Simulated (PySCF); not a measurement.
# RuI4−: ligand-field states, part 2 of 3

PySCF 2.14.0. Atoms count from 0. Earlier steps stand in the parts before.

## 5. Ligand-field states: state-averaged CASSCF (angle to the S4 axis at 60°) in water

Job settings and geometry (Å):

```
{"job": {"kind": "lf", "basis": {"metal": "x2c-TZVPall", "ligand": "x2c-SVPall"}, "nevpt": true, "solvent": "water", "reuse": true}, "charge": -1, "metal": "Ru", "open_shell": "d5"}
Ru     0.000000     0.000000     0.000000
I      1.604416     1.604416     1.310000
I     -1.604416    -1.604416     1.310000
I     -1.604416     1.604416    -1.310000
I      1.604416    -1.604416    -1.310000
```

Method: state-averaged CASSCF of the metal d shell, SC-NEVPT2 on the averaged canonical orbitals, state-interaction spin-orbit coupling.

Log:

```text
basis functions 207, electrons 257, active (5e, 5o)
start from the orbitals of the previous structure
stage 1: DIIS on the effective Fock matrix, level shift 0.30
cycle   1  E = -32973.4450835929  dE = -3.297e+04  max|g| = 8.318e+00
cycle   2  E = -32976.2125112046  dE = -2.767e+00  max|g| = 4.633e-01
cycle   3  E = -32976.4848203084  dE = -2.723e-01  max|g| = 1.948e-01
cycle   4  E = -32976.5411449093  dE = -5.632e-02  max|g| = 7.957e-02
cycle   5  E = -32976.5520657871  dE = -1.092e-02  max|g| = 5.571e-02
cycle   6  E = -32976.5580950953  dE = -6.029e-03  max|g| = 3.781e-02
cycle   7  E = -32976.5596389644  dE = -1.544e-03  max|g| = 2.137e-02
cycle   8  E = -32976.5598265927  dE = -1.876e-04  max|g| = 1.275e-02
cycle   9  E = -32976.5601583667  dE = -3.318e-04  max|g| = 1.162e-02
cycle  10  E = -32976.5603707992  dE = -2.124e-04  max|g| = 1.036e-02
cycle  11  E = -32976.5605022593  dE = -1.315e-04  max|g| = 9.640e-03
cycle  12  E = -32976.5605235175  dE = -2.126e-05  max|g| = 9.613e-03
cycle  13  E = -32976.5605008956  dE =  2.262e-05  max|g| = 9.925e-03
cycle  14  E = -32976.5605017189  dE = -8.233e-07  max|g| = 9.438e-03
cycle  15  E = -32976.5605151529  dE = -1.343e-05  max|g| = 9.070e-03
cycle  16  E = -32976.5604804703  dE =  3.468e-05  max|g| = 1.094e-02
cycle  17  E = -32976.5604126067  dE =  6.786e-05  max|g| = 1.194e-02
cycle  18  E = -32976.5602565728  dE =  1.560e-04  max|g| = 1.377e-02
cycle  19  E = -32976.5600500539  dE =  2.065e-04  max|g| = 1.534e-02
cycle  20  E = -32976.5597036716  dE =  3.464e-04  max|g| = 1.735e-02
cycle  21  E = -32976.5592929642  dE =  4.107e-04  max|g| = 2.052e-02
stage 2: quasi-Newton rotations from the point of smallest gradient
cycle  23  E = -32976.5607985681  dE = -2.834e-04  max|g| = 8.849e-03
cycle  24  E = -32976.5608972859  dE = -9.872e-05  max|g| = 5.658e-03
cycle  25  E = -32976.5609643184  dE = -6.703e-05  max|g| = 7.009e-04
cycle  26  E = -32976.5609651897  dE = -8.713e-07  max|g| = 2.094e-04
cycle  27  E = -32976.5609653524  dE = -1.627e-07  max|g| = 5.391e-05
cycle  28  E = -32976.5609653594  dE = -6.963e-09  max|g| = 2.337e-05
cycle  29  E = -32976.5609653605  dE = -1.142e-09  max|g| = 3.285e-06
converged average energy = -32976.5609653605

 mult deg   label        CASSCF/cm-1   NEVPT2/cm-1
   6   1   6A1                 0.0           0.0
   2   2   2E              14831.9         611.8
   4   1   4A2              9576.0        1504.6
   4   1   4B2             12214.4        4041.6
   2   1   2B2             17647.7        6036.4
   4   2   4E              13087.1        7333.4
   2   1   2B1             17091.6        8528.6
   2   1   2A2             18006.3        9523.2
   4   2   4E              14514.6        9528.7
   2   1   2A1             19013.4       10290.9
   2   1   2B2             19057.7       10357.5
   4   2   4E              17921.5       11276.2
   2   1   2A2             23041.0       13658.2
   4   1   4B2             18096.7       13926.9
   4   1   4A1             17140.9       14331.6
   2   2   2E              21459.3       15001.6
   4   1   4B1             17886.5       15042.3
   2   2   2E              21518.8       15078.9
   4   1   4A1             17787.4       15270.1
   2   1   2B1             22700.8       16829.8
   2   2   2E              23679.4       17832.8
   2   2   2E              25112.0       18208.4
   4   1   4A1             22076.4       18279.0
   2   1   2B2             24907.3       18521.3
   2   1   2A1             24279.1       18709.0
   4   1   4B1             22894.4       18938.8
   2   1   2B2             27098.9       19652.4
   2   1   2A1             27455.0       20502.1
   4   1   4A2             25004.6       20585.6
   2   1   2B1             26560.6       20881.1
   2   1   2A1             25705.7       21322.9
   2   2   2E              28012.6       21610.1
   2   2   2E              30741.5       22499.9
   2   2   2E              29917.0       22541.4
   4   2   4E              25024.9       22662.5
   2   1   2B2             29904.9       23454.7
   2   1   2B1             30437.9       24797.0
   2   1   2B1             29895.2       25171.0
   2   1   2A1             31172.7       25616.0
   2   1   2A2             30637.9       25790.8
   4   2   4E              30169.8       26044.1
   4   1   4B1             31851.7       26242.4
   2   1   2A2             31830.2       26481.2
   2   1   2B1             32855.7       27201.5
   2   2   2E              32923.4       28630.6
   2   1   2A2             35475.1       28722.7
   4   2   4E              32798.9       29000.0
   2   1   2A1             35953.0       29182.6
   4   1   4A2             32429.7       29925.4
   2   2   2E              34364.5       30601.9
   2   1   2A1             37266.7       31221.4
   2   2   2E              36678.3       32143.7
   2   1   2B2             37152.2       32196.6
   2   1   2B1             37976.9       32556.1
   2   2   2E              35771.7       32737.1
   2   1   2A1             40866.3       33098.9
   4   1   4B2             37253.1       33784.5
   2   1   2B1             41632.2       33953.6
   2   2   2E              43242.2       35637.7
   2   1   2B1             45934.0       36393.2

spin-orbit levels / cm-1
      0.00  x2  6A1 0.66 2E 0.17 4A2 0.16
     37.54  x2  6A1 0.80 4A2 0.13 2E 0.06
    210.08  x2  6A1 0.99
    573.63  x2  2E 0.62 6A1 0.29 4A2 0.08
    709.81  x2  2E 0.83 6A1 0.11 4A2 0.03
   2129.66  x2  4A2 0.83 6A1 0.08 2E 0.08
   2253.49  x2  4A2 0.76 2E 0.19 6A1 0.04
   4288.19  x2  4B2 0.97
   4368.72  x2  4B2 0.97
   5886.90  x2  2B2 0.80 4E 0.18
   7615.01  x2  4E 0.90 2B1 0.07
   7638.72  x2  4E 0.99
   7707.48  x2  4E 0.98
   7949.30  x2  4E 0.78 2B2 0.17
   8677.71  x2  2B1 0.75 4E 0.11 4E 0.09
   9609.55  x2  4E 0.77 2A1 0.20
   9698.01  x2  2A2 0.77 4E 0.20
   9767.36  x2  4E 0.94 2B2 0.04
   9938.70  x2  4E 0.78 2A2 0.20
   9988.21  x2  4E 0.87 2B1 0.09
  10641.96  x2  2B2 0.91 4E 0.04
  10816.87  x2  2A1 0.62 4E 0.19 4E 0.16
  11494.15  x2  4E 0.96
  11603.70  x2  4E 0.97
  11628.00  x2  4E 0.84 2A1 0.12
  11719.59  x2  4E 0.95 2B1 0.03
  13994.05  x2  2A2 0.91
  14159.98  x2  4A1 0.69 2E 0.21 2E 0.06
  14215.31  x2  4B2 0.94
  14305.18  x2  4B2 0.94
```

It took 71 s on 1 thread of Intel Xeon Platinum 8488C, shared host; peak memory 0.72 GiB.

Warnings kept with the result: strongly covalent, metal-shell active space is small for this complex.

From this job:

| quantity | value |
| --- | --- |
| spin-orbit constant ζ | 516 cm⁻¹ |

Powder susceptibility:

| T (K) | χT (cm³ K/mol) | μ(eff) |
| --- | --- | --- |
| 2 | 1.071 | 2.93 |
| 20 | 2.093 | 4.09 |
| 100 | 3.162 | 5.03 |
| 300 | 3.478 | 5.27 |

## 6. Ligand-field states: state-averaged CASSCF (angle to the S4 axis at 65°) in water

Job settings and geometry (Å):

```
{"job": {"kind": "lf", "basis": {"metal": "x2c-TZVPall", "ligand": "x2c-SVPall"}, "nevpt": true, "solvent": "water", "reuse": true}, "charge": -1, "metal": "Ru", "open_shell": "d5"}
Ru     0.000000     0.000000     0.000000
I      1.679044     1.679044     1.107260
I     -1.679044    -1.679044     1.107260
I     -1.679044     1.679044    -1.107260
I      1.679044    -1.679044    -1.107260
```

With the program's defaults for keys left out, this is: state-averaged CASSCF of the metal d shell, SC-NEVPT2 on the averaged canonical orbitals, state-interaction spin-orbit coupling.

Log:

```text
basis functions 207, electrons 257, active (5e, 5o)
start from the orbitals of the previous structure
stage 1: DIIS on the effective Fock matrix, level shift 0.30
cycle   1  E = -32975.5481090334  dE = -3.298e+04  max|g| = 4.665e+00
cycle   2  E = -32976.4396752666  dE = -8.916e-01  max|g| = 3.178e-01
cycle   3  E = -32976.5286690433  dE = -8.899e-02  max|g| = 1.335e-01
cycle   4  E = -32976.5462836990  dE = -1.761e-02  max|g| = 4.526e-02
cycle   5  E = -32976.5491038580  dE = -2.820e-03  max|g| = 2.389e-02
cycle   6  E = -32976.5501357480  dE = -1.032e-03  max|g| = 1.733e-02
cycle   7  E = -32976.5511125470  dE = -9.768e-04  max|g| = 9.441e-03
cycle   8  E = -32976.5513301066  dE = -2.176e-04  max|g| = 6.177e-03
cycle   9  E = -32976.5513722805  dE = -4.217e-05  max|g| = 4.126e-03
cycle  10  E = -32976.5514041427  dE = -3.186e-05  max|g| = 2.402e-03
cycle  11  E = -32976.5514117548  dE = -7.612e-06  max|g| = 1.426e-03
cycle  12  E = -32976.5514159686  dE = -4.214e-06  max|g| = 8.860e-04
cycle  13  E = -32976.5514178294  dE = -1.861e-06  max|g| = 6.733e-04
cycle  14  E = -32976.5514188907  dE = -1.061e-06  max|g| = 4.208e-04
cycle  15  E = -32976.5514191428  dE = -2.521e-07  max|g| = 5.497e-04
cycle  16  E = -32976.5514195181  dE = -3.753e-07  max|g| = 4.893e-04
cycle  17  E = -32976.5514195564  dE = -3.834e-08  max|g| = 4.984e-04
cycle  18  E = -32976.5514195607  dE = -4.256e-09  max|g| = 5.076e-04
cycle  19  E = -32976.5514196600  dE = -9.933e-08  max|g| = 4.410e-04
cycle  20  E = -32976.5514197011  dE = -4.111e-08  max|g| = 4.557e-04
cycle  21  E = -32976.5514195905  dE =  1.106e-07  max|g| = 5.031e-04
cycle  22  E = -32976.5514193003  dE =  2.902e-07  max|g| = 4.491e-04
cycle  23  E = -32976.5514186601  dE =  6.402e-07  max|g| = 6.171e-04
cycle  24  E = -32976.5514174784  dE =  1.182e-06  max|g| = 9.210e-04
cycle  25  E = -32976.5514148883  dE =  2.590e-06  max|g| = 1.227e-03
cycle  26  E = -32976.5514097936  dE =  5.095e-06  max|g| = 1.634e-03
stage 2: quasi-Newton rotations from the point of smallest gradient
cycle  28  E = -32976.5514200877  dE = -1.197e-06  max|g| = 2.740e-04
cycle  29  E = -32976.5514201101  dE = -2.240e-08  max|g| = 5.314e-04
cycle  30  E = -32976.5514204821  dE = -3.720e-07  max|g| = 4.857e-05
cycle  31  E = -32976.5514204875  dE = -5.472e-09  max|g| = 1.535e-05
cycle  32  E = -32976.5514204888  dE = -1.295e-09  max|g| = 5.470e-06
converged average energy = -32976.5514204888

 mult deg   label        CASSCF/cm-1   NEVPT2/cm-1
   4   1   4A2                 0.0           0.0
   2   2   2E               6731.5         529.2
   4   1   4B2              2571.3        1454.8
   6   1   6A1             -6773.0        2290.5
   2   1   2B1              8006.0        7428.5
   4   2   4E               3701.1        7465.7
   2   1   2A2              8735.7        8268.6
   2   1   2A1              9862.6        8862.9
   2   1   2B2              9908.7        9170.1
   2   1   2B2             11821.2        9975.6
   4   2   4E               8367.5       11172.7
   2   1   2A2             13915.0       12132.4
   4   2   4E              11758.8       14837.1
   2   2   2E              12496.3       15963.0
   4   1   4A1              9914.7       16001.4
   2   1   2A1             16201.0       16794.0
   4   1   4B2             11510.2       16831.4
   2   2   2E              14403.7       16972.6
   2   1   2B2             17726.6       17319.9
   4   1   4B1             11315.8       17579.1
   4   1   4A1             11264.4       17858.4
   2   1   2B1             14791.3       17869.3
   2   2   2E              15457.6       18143.6
   2   2   2E              17026.2       18448.8
   4   1   4A1             14964.2       20313.1
   2   2   2E              19474.7       21332.9
   4   1   4B1             16454.3       21384.3
   2   1   2B2             19616.1       22661.8
   4   1   4A2             19125.0       23357.9
   2   1   2A1             19638.0       23572.7
   2   1   2A1             18824.8       23846.2
   2   1   2B1             18845.0       23923.6
   2   2   2E              24027.4       24897.4
   2   2   2E              23487.8       24989.5
   2   1   2B1             22915.3       25315.9
   2   1   2B2             22858.9       25956.4
   4   2   4E              19069.8       26773.7
   2   1   2B1             23816.4       26945.3
   2   1   2A1             23925.7       27387.4
   2   1   2A2             23750.2       27795.1
   4   1   4B1             25418.2       29025.7
   2   1   2B1             26126.0       29255.9
   2   1   2A2             25892.5       29632.4
   4   2   4E              25611.7       29937.4
   4   2   4E              25129.6       30187.4
   2   1   2A1             29194.7       31274.8
   2   1   2A2             29386.2       31400.6
   2   2   2E              28269.0       33487.2
   2   2   2E              27600.7       33690.0
   2   2   2E              29694.2       34219.5
   2   1   2B1             32684.4       34328.4
   2   1   2A1             31642.1       34602.3
   4   1   4A2             28103.0       35111.8
   2   1   2B2             32029.6       35455.5
   2   1   2A1             34697.2       35533.9
   2   2   2E              31512.0       35949.9
   2   2   2E              35268.9       36814.0
   2   2   2E              36620.8       38212.0
   2   1   2B1             36291.6       38742.0
   2   1   2B2             32986.5       39896.8

spin-orbit levels / cm-1
      0.00  x2  4A2 0.64 2E 0.32
    232.90  x2  4A2 0.65 2E 0.28 4B2 0.03
   1099.66  x2  2E 0.52 4A2 0.28 4B2 0.16
   1495.86  x2  2E 0.52 4A2 0.29 4B2 0.15
   2152.19  x2  4B2 0.82 2E 0.14
   2319.42  x2  4B2 0.80 2E 0.19
   2835.91  x2  6A1 0.99
   2976.45  x2  6A1 0.95 4A2 0.04
   3038.88  x2  6A1 0.94 4A2 0.05
   7394.37  x2  4E 0.50 2B1 0.47
   7868.63  x2  4E 0.84 2A1 0.14
   7995.35  x2  4E 0.91 2B2 0.04 2B1 0.03
   8127.76  x2  4E 0.97
   8749.19  x2  4E 0.50 2B1 0.47
   8871.47  x2  2A2 0.98
   9769.42  x2  2B2 0.93
   9826.34  x2  2A1 0.82 4E 0.15
  10537.32  x2  2B2 0.78 4E 0.11 4E 0.06
  11823.94  x2  4E 0.97
  11867.15  x2  4E 0.98
  11912.71  x2  4E 0.85 2B2 0.11
  11925.23  x2  4E 0.97
  12889.06  x2  2A2 0.94
  15309.76  x2  4E 0.99
  15382.01  x2  4E 0.97
  15401.86  x2  4E 0.93 2B2 0.04
  15547.00  x2  4E 0.96
  16339.01  x2  4A1 0.82 2E 0.04 2E 0.04
  16559.11  x2  4A1 0.74 2E 0.20
  16676.10  x2  2E 0.76 4A1 0.20
```

Run time: 70 s. Hardware: 1 thread of Intel Xeon Platinum 8488C, shared host; peak memory 0.69 GiB.

Warnings kept with the result: strongly covalent, metal-shell active space is small for this complex.

In short:

| quantity | value |
| --- | --- |
| spin-orbit constant ζ | 524 cm⁻¹ |

Powder susceptibility:

| T (K) | χT (cm³ K/mol) | μ(eff) |
| --- | --- | --- |
| 2 | 0.800 | 2.53 |
| 20 | 0.874 | 2.64 |
| 100 | 1.170 | 3.06 |
| 300 | 1.423 | 3.37 |

## 7. Ligand-field states: state-averaged CASSCF (angle to the S4 axis at 72°) in water

Job settings and geometry (Å):

```
{"job": {"kind": "lf", "basis": {"metal": "x2c-TZVPall", "ligand": "x2c-SVPall"}, "nevpt": true, "solvent": "water", "reuse": true}, "charge": -1, "metal": "Ru", "open_shell": "d5"}
Ru     0.000000     0.000000     0.000000
I      1.761946     1.761946     0.809625
I     -1.761946    -1.761946     0.809625
I     -1.761946     1.761946    -0.809625
I      1.761946    -1.761946    -0.809625
```

Method: state-averaged CASSCF of the metal d shell, SC-NEVPT2 on the averaged canonical orbitals, state-interaction spin-orbit coupling.

Log:

```text
basis functions 207, electrons 257, active (5e, 5o)
start from the orbitals of the previous structure
stage 1: DIIS on the effective Fock matrix, level shift 0.30
cycle   1  E = -32974.5994475726  dE = -3.297e+04  max|g| = 7.129e+00
cycle   2  E = -32976.3159015612  dE = -1.716e+00  max|g| = 5.188e-01
cycle   3  E = -32976.4866722768  dE = -1.708e-01  max|g| = 2.116e-01
cycle   4  E = -32976.5193919931  dE = -3.272e-02  max|g| = 6.853e-02
cycle   5  E = -32976.5267655507  dE = -7.374e-03  max|g| = 3.691e-02
cycle   6  E = -32976.5290653919  dE = -2.300e-03  max|g| = 2.668e-02
cycle   7  E = -32976.5305725252  dE = -1.507e-03  max|g| = 1.682e-02
cycle   8  E = -32976.5307632399  dE = -1.907e-04  max|g| = 9.499e-03
cycle   9  E = -32976.5307077804  dE =  5.546e-05  max|g| = 1.052e-02
cycle  10  E = -32976.5306748965  dE =  3.288e-05  max|g| = 1.240e-02
cycle  11  E = -32976.5306345668  dE =  4.033e-05  max|g| = 1.373e-02
cycle  12  E = -32976.5305241489  dE =  1.104e-04  max|g| = 1.586e-02
cycle  13  E = -32976.5302203765  dE =  3.038e-04  max|g| = 2.092e-02
cycle  14  E = -32976.5295487855  dE =  6.716e-04  max|g| = 2.865e-02
cycle  15  E = -32976.5274482739  dE =  2.101e-03  max|g| = 4.506e-02
stage 2: quasi-Newton rotations from the point of smallest gradient
cycle  17  E = -32976.5308425344  dE = -7.929e-05  max|g| = 1.348e-02
cycle  18  E = -32976.5310772678  dE = -2.347e-04  max|g| = 2.155e-03
cycle  19  E = -32976.5310861128  dE = -8.845e-06  max|g| = 5.682e-04
cycle  20  E = -32976.5310876532  dE = -1.540e-06  max|g| = 1.963e-04
cycle  21  E = -32976.5310877636  dE = -1.104e-07  max|g| = 7.500e-05
cycle  22  E = -32976.5310877824  dE = -1.884e-08  max|g| = 9.976e-06
converged average energy = -32976.5310877824

 mult deg   label        CASSCF/cm-1   NEVPT2/cm-1
   4   1   4A2                 0.0           0.0
   4   1   4B2              2417.5          32.0
   2   2   2E               8676.0        2584.2
   4   2   4E               2255.2        5668.5
   6   1   6A1             -2657.6        7583.6
   2   1   2B1              8746.6        8059.3
   2   1   2A2              9235.8        8629.0
   2   1   2A1             10462.5        8908.3
   2   1   2B2             10494.4        9501.7
   2   1   2A2             14590.0       11892.0
   2   1   2B2             14494.7       12184.8
   2   2   2E              11502.2       14708.2
   2   2   2E              13631.8       16129.3
   2   1   2A1             16455.1       16678.1
   4   2   4E              14106.6       18181.8
   2   1   2B1             13396.1       18751.2
   2   2   2E              16574.2       19108.2
   4   1   4A1             13393.6       20495.8
   4   1   4B2             16181.4       22937.8
   4   2   4E              17024.2       22971.8
   2   1   2B1             20321.7       22986.1
   4   1   4B1             15721.5       23155.9
   4   1   4A1             15830.4       23619.5
   2   1   2B2             23080.2       24266.7
   2   2   2E              21678.6       24729.6
   4   1   4A1             18727.3       25391.4
   2   1   2A1             21367.3       25700.0
   2   2   2E              23252.1       26150.6
   4   1   4B1             20977.2       26660.7
   2   1   2B2             23650.7       28318.8
   4   1   4A2             24508.0       29603.7
   2   1   2B1             26316.3       29793.4
   2   1   2A1             23481.7       29915.0
   2   2   2E              27342.1       30730.2
   2   1   2A1             26995.2       31275.1
   4   2   4E              22867.4       31289.3
   2   1   2B2             26990.2       31386.5
   2   2   2E              28684.9       32445.8
   2   1   2A2             27840.1       32714.5
   2   1   2B1             29782.0       34048.4
   4   2   4E              28660.0       34463.8
   2   1   2B1             32200.1       34909.7
   2   1   2A1             32594.6       35481.9
   4   1   4B1             30385.4       35674.4
   2   1   2A2             31331.9       36320.9
   2   2   2E              34952.8       36701.2
   2   2   2E              31391.3       36832.0
   2   2   2E              31716.3       36938.5
   2   1   2A1             34825.0       37070.0
   2   1   2A2             34454.1       37464.4
   4   2   4E              35879.0       41529.4
   2   1   2B2             38248.8       41703.9
   2   2   2E              37350.2       41860.2
   2   1   2B1             39336.9       42853.7
   2   1   2B2             34240.5       43014.7
   4   1   4A2             36192.2       44663.3
   2   1   2A1             42183.9       45154.6
   2   2   2E              40667.1       45263.7
   2   1   2B1             43424.6       45467.5
   2   2   2E              42372.7       46208.2

spin-orbit levels / cm-1
      0.00  x2  4A2 0.68 4B2 0.23 2E 0.06
     17.06  x2  4B2 0.50 4A2 0.41 2E 0.07
    323.42  x2  4B2 0.74 4A2 0.25
    330.93  x2  4A2 0.55 4B2 0.44
   2933.39  x2  2E 0.91 4B2 0.05
   3127.02  x2  2E 0.92 4A2 0.05
   5780.29  x2  4E 0.94 2A1 0.03
   5821.97  x2  4E 0.89 2B1 0.08
   6033.78  x2  4E 0.97
   6059.16  x2  4E 0.97
   7822.19  x2  6A1 0.99
   7896.50  x2  6A1 0.99
   7933.20  x2  6A1 0.99
   8692.69  x2  2B1 0.89 4E 0.09
   8904.55  x2  2A2 0.98
   9517.13  x2  2A1 0.93 4E 0.04
   9781.40  x2  2B2 0.96
  12297.45  x2  2A2 0.96
  12467.73  x2  2B2 0.94 2E 0.03
  15206.53  x2  2E 0.97
  15217.82  x2  2E 0.97
  16483.23  x2  2E 0.89 2B1 0.05 2B2 0.03
  16567.81  x2  2E 0.98
  17033.94  x2  2A1 0.97
  18429.24  x2  4E 0.98
  18433.29  x2  4E 0.96
  18512.24  x2  4E 0.98
  18594.85  x2  4E 0.99
  19063.88  x2  2B1 0.55 2E 0.40 2E 0.04
  19554.90  x2  2E 0.97
```

It took 56 s on 1 thread of Intel Xeon Platinum 8488C, shared host; peak memory 0.69 GiB.

Warnings kept with the result: strongly covalent, metal-shell active space is small for this complex; spin Hamiltonian not valid, low-lying orbital states.

In short:

| quantity | value |
| --- | --- |
| spin-orbit constant ζ | 551 cm⁻¹ |

Powder susceptibility:

| T (K) | χT (cm³ K/mol) | μ(eff) |
| --- | --- | --- |
| 2 | 0.706 | 2.38 |
| 20 | 1.297 | 3.22 |
| 100 | 1.603 | 3.58 |
| 300 | 1.911 | 3.91 |

(Continued in part 3 of 3.)
